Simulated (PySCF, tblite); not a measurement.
**C₄H₁₁GaN₂: geometry, infrared bands and NMR shifts**

Wanted: the infrared bands and NMR shifts of C₄H₁₁GaN₂ (`C=[CH][Ga]([NH]C)[NH]C`), by calculation.

Programs: tblite 0.8.0 and PySCF 2.14.0, with density-fitted response routines of our own. Each step states its level of theory. These are calculated values for one molecule in the gas phase, unless marked as measured. Atoms count from 0, in the outputs and in this text.

## Step 1: The starting structure

18 atoms, charge 0, multiplicity 1; geometry from: force field or distance geometry start.

Bonds of the start (Å): C0–C1 1.30, C1–Ga2 2.06, Ga2–N3 2.01, N3–C4 1.45, Ga2–N5 1.91, N5–C6 1.44, C0–H7 1.07, C0–H8 1.09, C1–H9 1.07, N3–H10 1.05, C4–H11 1.09, C4–H12 1.11, C4–H13 1.13, N5–H14 1.05, C6–H15 1.12, C6–H16 1.10, C6–H17 1.12.

## Step 2: Relaxing the molecule with GFN2-xTB

What the job is given:

```
{"job": {"kind": "relax", "xc": "GFN2-xTB", "basis": "xTB"}, "charge": 0, "multiplicity": 1}
C     -1.174200     2.025300    -1.966000
C     -0.159600     1.495600    -1.345100
Ga     0.157800    -0.311200    -0.412900
N      1.668700    -0.652200     0.865600
C      2.953100    -0.045100     0.553100
N     -1.422000    -0.682600     0.590800
C     -2.106000    -1.945100     0.662000
H     -2.130500     1.560100    -2.111100
H     -1.054500     3.029500    -2.366300
H      0.781700     1.987500    -1.196700
H      1.238600    -0.007300     1.577600
H      3.494100    -0.551600    -0.249500
H      3.522300    -0.029300     1.505300
H      2.721900     1.028300     0.298800
H     -1.576200    -0.101800     1.457100
H     -1.542000    -2.742400     1.206400
H     -2.362600    -2.265400    -0.363400
H     -3.019500    -1.786200     1.282800
```

Started as:

```bash
$ OMP_NUM_THREADS=1 python probes_run.py task.json out
```

One launch serves the whole session: the jobs run in the order shown.

The log of the run:

```text
step      E/eV     max force
  0    -574.18984    1.690
  1    -574.36274    1.179
  2    -574.47239    1.014
  3    -574.56559    0.758
  4    -574.63195    0.622
  5    -574.67969    0.673
  6    -574.75688    0.692
  7    -574.81496    0.620
  8    -574.86100    0.423
  9    -574.89094    0.425
 10    -574.91942    0.442
 11    -574.94290    0.367
 12    -574.95848    0.358
 13    -574.97019    0.278
 14    -574.98129    0.266
 15    -574.99220    0.256
 16    -574.99916    0.495
 17    -575.00680    0.278
 18    -575.01344    0.237
 19    -575.03311    0.337
 20    -575.04199    0.323
 21    -575.06410    0.374
 22    -575.08211    0.394
 23    -575.09631    0.615
 24    -575.11277    0.279
 25    -575.12338    0.265
 26    -575.13313    0.296
 27    -575.14275    0.306
 28    -575.15543    0.322
 29    -575.16751    0.396
 30    -575.17385    0.489
 31    -575.18448    0.462
 32    -575.19243    0.272
 33    -575.20428    0.184
 34    -575.21651    0.202
 35    -575.22488    0.182
 36    -575.22973    0.178
 37    -575.23435    0.204
 38    -575.23976    0.217
 39    -575.24505    0.197
 40    -575.24992    0.157
 41    -575.25244    0.122
 42    -575.25700    0.161
 43    -575.26086    0.172
 44    -575.26426    0.160
 45    -575.26701    0.136
 46    -575.27075    0.129
 47    -575.27553    0.146
 48    -575.27999    0.141
 49    -575.28265    0.110
 50    -575.28399    0.094
 51    -575.28528    0.095
 52    -575.28725    0.121
 53    -575.28971    0.107
 54    -575.29126    0.087
 55    -575.29261    0.092
 56    -575.29431    0.118
 57    -575.29618    0.128
 58    -575.29817    0.102
 59    -575.29991    0.081
 60    -575.30129    0.070
 61    -575.30235    0.061
 62    -575.30319    0.067
 63    -575.30392    0.074
 64    -575.30465    0.074
 65    -575.30531    0.064
 66    -575.30595    0.066
 67    -575.30675    0.073
 68    -575.30840    0.095
 69    -575.31030    0.133
 70    -575.31240    0.144
 71    -575.31474    0.129
 72    -575.31714    0.102
 73    -575.31912    0.087
 74    -575.31995    0.086
 75    -575.31954    0.187
 76    -575.32109    0.068
 77    -575.32147    0.061
 78    -575.32262    0.045
 79    -575.32321    0.054
 80    -575.32379    0.055
 81    -575.32422    0.043
 82    -575.32466    0.041
 83    -575.32504    0.041
 84    -575.32543    0.034
 85    -575.32577    0.037
 86    -575.32607    0.046
 87    -575.32634    0.051
 88    -575.32665    0.039
 89    -575.32695    0.040
 90    -575.32720    0.033
 91    -575.32737    0.032
 92    -575.32752    0.024
 93    -575.32769    0.025
 94    -575.32789    0.026
 95    -575.32812    0.034
 96    -575.32842    0.046
 97    -575.32882    0.046
 98    -575.32936    0.054
 99    -575.32995    0.068
100    -575.33059    0.073
101    -575.33127    0.082
102    -575.33218    0.073
103    -575.33317    0.067
104    -575.33406    0.062
105    -575.33454    0.062
106    -575.33490    0.080
107    -575.33535    0.058
108    -575.33591    0.053
109    -575.33649    0.057
110    -575.33727    0.069
111    -575.33828    0.061
112    -575.33941    0.076
113    -575.34067    0.084
114    -575.34168    0.123
115    -575.34350    0.113
116    -575.34525    0.088
117    -575.34783    0.093
118    -575.34864    0.089
119    -575.35051    0.129
120    -575.35169    0.098
121    -575.35300    0.116
122    -575.35431    0.198
123    -575.35538    0.186
124    -575.35673    0.132
125    -575.35852    0.186
126    -575.36076    0.212
127    -575.36433    0.182
128    -575.36785    0.123
129    -575.37238    0.292
130    -575.37212    0.371
131    -575.35453    0.570
132    -575.37731    0.146
133    -575.37965    0.207
134    -575.38296    0.204
135    -575.37158    0.609
136    -575.38629    0.113
137    -575.38838    0.105
138    -575.39113    0.407
139    -575.39625    0.077
140    -575.39950    0.068
141    -575.39956    0.435
142    -575.40668    0.111
143    -575.40946    0.074
144    -575.40624    0.429
145    -575.41348    0.069
146    -575.41498    0.056
147    -575.41549    0.183
148    -575.41731    0.068
149    -575.41792    0.065
150    -575.41925    0.095
151    -575.41984    0.073
152    -575.42059    0.100
153    -575.42202    0.139
154    -575.42330    0.108
155    -575.42474    0.118
156    -575.42660    0.102
157    -575.42852    0.149
158    -575.43068    0.140
159    -575.43220    0.089
160    -575.43282    0.144
161    -575.43371    0.093
162    -575.43438    0.092
163    -575.43500    0.045
164    -575.43570    0.073
165    -575.43612    0.049
166    -575.43661    0.049
167    -575.43710    0.039
168    -575.43748    0.042
169    -575.43780    0.043
170    -575.43818    0.049
171    -575.43870    0.051
172    -575.43940    0.050
173    -575.44048    0.063
174    -575.44193    0.081
175    -575.44322    0.075
176    -575.44413    0.073
177    -575.44487    0.061
178    -575.44543    0.050
179    -575.44590    0.038
180    -575.44609    0.040
181    -575.44622    0.035
182    -575.44632    0.032
183    -575.44644    0.031
184    -575.44662    0.035
185    -575.44685    0.046
186    -575.44714    0.046
187    -575.44746    0.046
188    -575.44779    0.050
189    -575.44816    0.059
190    -575.44858    0.072
191    -575.44907    0.066
192    -575.44950    0.057
193    -575.44981    0.043
194    -575.45004    0.032
195    -575.45023    0.037
196    -575.45038    0.031
197    -575.45053    0.027
198    -575.45068    0.025
199    -575.45079    0.027
200    -575.45095    0.028
201    -575.45106    0.021
202    -575.45111    0.023
203    -575.45115    0.025
204    -575.45119    0.025
205    -575.45123    0.024
206    -575.45126    0.022
207    -575.45131    0.021
208    -575.45137    0.020
209    -575.45144    0.021
210    -575.45149    0.024
211    -575.45153    0.022
212    -575.45158    0.017
213    -575.45164    0.019
214    -575.45169    0.014
215    -575.45173    0.010
216    -575.45175    0.008
```

Step by step: (not every step is listed)

```csv
step,energy from step 0 (eV),largest force (eV/Å)
0,0.0000,1.6905
1,-0.1729,1.1786
2,-0.2826,1.0137
3,-0.3758,0.7579
4,-0.4421,0.6220
5,-0.4899,0.6733
6,-0.5670,0.6916
7,-0.6251,0.6201
8,-0.6712,0.4228
28,-0.9656,0.3222
48,-1.0901,0.1414
68,-1.1186,0.0954
88,-1.1368,0.0392
108,-1.1461,0.0533
128,-1.1780,0.1228
148,-1.2275,0.0676
168,-1.2476,0.0420
188,-1.2580,0.0496
208,-1.2615,0.0201
211,-1.2617,0.0224
212,-1.2617,0.0173
213,-1.2618,0.0191
214,-1.2618,0.0142
215,-1.2619,0.0105
216,-1.2619,0.0082
```

Close pairs (by a distance rule), those that changed most:

```csv
bond,before (Å),after (Å),change (Å)
Ga2–N3,2.008,1.836,-0.172
Ga2–N5,1.908,1.838,-0.070
C1–Ga2,2.058,2.010,-0.048
N5–H14,1.054,1.014,-0.040
N3–H10,1.053,1.014,-0.038
C4–H13,1.127,1.091,-0.036
C0–C1,1.302,1.325,+0.023
C6–H15,1.118,1.097,-0.021
```

The end geometry stands in the next job.

## Step 3: Harmonic vibrations with GFN2-xTB

What the job is given:

```
{"job": {"kind": "ir", "xc": "GFN2-xTB", "basis": "xTB"}, "charge": 0, "multiplicity": 1}
C     -1.145361     2.286176    -1.785763
C     -0.069997     1.866010    -1.135106
Ga    -0.081139     0.196077    -0.016419
N      1.478847    -0.539216     0.614806
C      2.851993    -0.121523     0.358202
N     -1.652276    -0.700083     0.310397
C     -1.860849    -1.951886     1.028511
H     -2.080162     1.742710    -1.745081
H     -1.148341     3.184001    -2.391587
H      0.851532     2.440449    -1.203028
H      1.455320    -1.308791     1.275338
H      3.441963    -0.934446    -0.080527
H      3.355121     0.210086     1.273816
H      2.844008     0.710731    -0.347945
H     -2.529895    -0.205020     0.195211
H     -2.273171    -1.794975     2.032842
H     -0.902882    -2.464817     1.127079
H     -2.543472    -2.609166     0.477598
```

The log of the run:

```text
mode    cm-1     km/mol
  1      46.2      0.86
  2      74.0      0.47
  3      77.8      0.17
  4      85.8     14.29
  5      95.4      5.57
  6     102.7     15.33
  7     117.5      9.75
  8     125.6      1.24
  9     168.9      2.84
 10     256.6     24.52
 11     269.4     19.52
 12     389.7     78.44
 13     392.7     51.05
 14     430.4      3.73
 15     452.2     27.56
 16     532.7     79.60
 17     542.8     86.73
 18     911.1     14.67
 19     966.7      6.81
 20    1015.7     40.06
 21    1018.4     14.26
 22    1018.7     23.49
 23    1087.9     71.55
 24    1091.0     59.48
 25    1102.7      8.68
 26    1104.4      5.30
 27    1214.1     25.97
 28    1303.8     14.80
 29    1305.9     13.17
 30    1392.3      1.24
 31    1413.3      4.05
 32    1415.9      6.89
 33    1480.9      3.51
 34    1482.3      3.61
 35    1498.5      5.27
 36    1500.9      3.94
 37    1630.4      2.93
 38    2887.1     66.15
 39    2894.6     75.06
 40    2917.0    104.82
 41    2920.1     95.39
 42    2960.6     36.88
 43    2976.2     35.45
 44    2980.8     27.73
 45    3028.6     48.69
 46    3049.8     39.23
 47    3347.8      7.06
 48    3352.7     11.07
```

Which atoms move in the most intense modes:

```csv
cm⁻¹,km/mol,atoms
390,78.4,"H14 54 %, N5 11 %"
533,79.6,"C1 26 %, Ga2 25 %, N3 15 %, N5 12 %"
543,86.7,"Ga2 26 %, N5 26 %, N3 25 %"
1088,71.5,"N5 42 %, C6 39 %"
2887,66.2,"H15 71 %, H17 21 %"
2895,75.1,"H12 48 %, H11 43 %"
2917,104.8,"H17 72 %, H15 22 %"
2920,95.4,"H11 50 %, H12 45 %"
```

## Step 4: NMR shieldings: PBE0/pcSseg-1

Settings changed since step 3:

```diff
@@ -1,2 +1,2 @@
-{"job": {"kind": "ir", "xc": "GFN2-xTB", "basis": "xTB"}, "charge": 0, "multiplicity": 1}
+{"job": {"kind": "nmr", "xc": "PBE0", "basis": "pcSseg-1"}, "charge": 0, "multiplicity": 1}
 C     -1.145361     2.286176    -1.785763
```

Level: GIAO PBE0/pcSseg-1 NMR shielding, non-relativistic, gas phase.

The log of the run:

```text
coarse grid: 65568 points
cycle   1  E = -2192.4464249100  dE = -9.981e-02  |g| = 1.099e+00  |ddm| = 3.863e+00
cycle   2  E = -2192.3006160435  dE =  1.458e-01  |g| = 1.428e+00  |ddm| = 1.378e+00
cycle   3  E = -2192.5816245055  dE = -2.810e-01  |g| = 1.537e-01  |ddm| = 9.276e-01
cycle   4  E = -2192.5859563226  dE = -4.332e-03  |g| = 6.618e-02  |ddm| = 1.451e-01
cycle   5  E = -2192.5868224572  dE = -8.661e-04  |g| = 1.203e-02  |ddm| = 5.205e-02
cycle   6  E = -2192.5868503194  dE = -2.786e-05  |g| = 4.452e-03  |ddm| = 1.217e-02
cycle   7  E = -2192.5868551756  dE = -4.856e-06  |g| = 1.131e-03  |ddm| = 3.878e-03
final grid: 139200 points
cycle   8  E = -2192.5868664067  dE =  4.538e-07  |g| = 1.820e-03  |ddm| = 2.778e-03
cycle   9  E = -2192.5868647400  dE =  1.667e-06  |g| = 3.146e-03  |ddm| = 3.753e-03
cycle  10  E = -2192.5868672345  dE = -2.495e-06  |g| = 1.739e-04  |ddm| = 2.309e-03
cycle  11  E = -2192.5868672406  dE = -6.014e-09  |g| = 3.834e-05  |ddm| = 1.568e-04
cycle  12  E = -2192.5868672408  dE = -2.638e-10  |g| = 6.429e-06  |ddm| = 2.932e-05
converged SCF energy = -2192.5868672408

GIAO shielding tensors (ppm)
atom      isotropic    diamagn.    paramagn.     s11        s22        s33       span
  0 C       43.411     254.652    -211.241    -82.411     51.522    161.122    243.533
  1 C       43.368     260.613    -217.245    -72.762     24.758    178.106    250.868
  2 Ga    1390.062    2644.546   -1254.484   1277.939   1401.574   1490.672    212.733
  3 N      221.263     326.736    -105.473    184.399    229.279    250.111     65.712
  4 C      149.749     241.139     -91.390    123.245    141.354    184.649     61.404
  5 N      227.116     327.008     -99.891    194.433    233.819    253.097     58.665
  6 C      150.072     242.083     -92.011    123.757    142.132    184.328     60.571
  7 H       25.600      33.258      -7.659     22.225     23.456     31.118      8.893
  8 H       25.088      28.135      -3.048     22.037     24.181     29.045      7.008
  9 H       24.880      32.256      -7.377     22.507     23.717     28.415      5.907
 10 H       30.406      35.195      -4.789     20.672     31.021     39.526     18.854
 11 H       28.428      27.552       0.876     22.918     26.224     36.141     13.223
 12 H       28.414      27.466       0.948     23.013     26.072     36.157     13.144
 13 H       28.533      29.865      -1.332     23.533     27.808     34.259     10.726
 14 H       30.557      35.087      -4.530     20.813     30.405     40.453     19.640
 15 H       28.575      28.132       0.443     23.399     26.076     36.248     12.849
 16 H       28.893      30.702      -1.809     23.612     28.854     34.212     10.601
 17 H       28.566      27.737       0.829     23.171     26.230     36.297     13.126
```

It took 63 s on 1 thread of Arm Neoverse N1, shared host; peak memory 1 GiB.

Shifts follow as δ = σ(reference) − σ, with reference shieldings (ppm) from runs at the same level and on the same kind of geometry: ¹H TMS 31.72, ¹³C TMS 186.9, ¹⁵N NH3 267.7. The references are single molecules in the gas phase, so shifts against H2O, NH3, PH3, H3PO4 or CFCl3 are not on the usual liquid scales and can be off by tens of ppm. Atoms listed in one row are averaged.

```csv
atoms,environment,σ (ppm),δ (ppm)
C1,alkene CH,43.4,143.6
C0,terminal =CH2 carbon,43.4,143.5
"C4, C6",methyl carbon bonded to N,149.9,37.0
H9,hydrogen on an alkene CH,24.88,6.84
H8,hydrogen on a terminal =CH2 carbon,25.09,6.63
H7,hydrogen on a terminal =CH2 carbon,25.60,6.12
"H11, H12, H13, H15, H16, H17",hydrogen on a methyl carbon bonded to N,28.57,3.15
"H10, H14","hydrogen on a nitrogen bonded to C, Ga",30.48,1.24
Ga2,"Ga bonded to C, 2 N",1390,–
"N3, N5","nitrogen bonded to C, Ga, H",224.2,43.5
```

The run also stored atomic charges by several schemes (e):

```csv
atoms,Mulliken,IAO,Hirshfeld,ESP fit
C0,-0.13,-0.27,-0.10,-0.37
C1,-0.55,-0.41,-0.17,-0.31
Ga2,1.13,0.81,0.47,0.64
"N3, N5",-0.80,-0.63,-0.29,-0.66
"C4, C6",-0.06,-0.28,-0.08,-0.07
```

Mayer bond orders: C0–C1 1.96, C1–Ga2 0.81, Ga2–N3 0.91, N3–C4 0.97, Ga2–N5 0.90, N5–C6 0.97.

## Step 5: Results

```
                                                               quantity                             value
                              strongest single infrared mode (GFN2-xTB)             2917 cm⁻¹, 105 km/mol
                                           zero-point energy (GFN2-xTB)                     89.2 kcal/mol
¹³C shifts against TMS (PBE0/pcSseg-1, means over atoms taken as alike)            143.6, 143.5, 37.0 ppm
 ¹H shifts against TMS (PBE0/pcSseg-1, means over atoms taken as alike)  6.84, 6.63, 6.12, 3.15, 1.24 ppm
¹⁵N shifts against NH3 (PBE0/pcSseg-1, means over atoms taken as alike)                          43.5 ppm
                                       shieldings of Ga (PBE0/pcSseg-1)                    Ga2 1390.1 ppm
```

**Reading.** Over 216 steps the energy fell by 1.262 eV; of the close pairs, Ga2–N3 changed most, 2.008 to 1.836 Å. All 48 modes are real, so the xTB geometry is a minimum. Unscaled tight-binding wavenumbers are off by several per cent, some by more. Its intensities can rank the bands wrongly. The most deshielded carbon is C1 (alkene CH), at 143.6 ppm: as expected for a trigonal carbon in a double bond. The most deshielded hydrogen is H9 (hydrogen on an alkene CH), at 6.84 ppm: olefinic region. Spin-orbit coupling is left out, which matters for shieldings and couplings at and beside the heavy atoms.
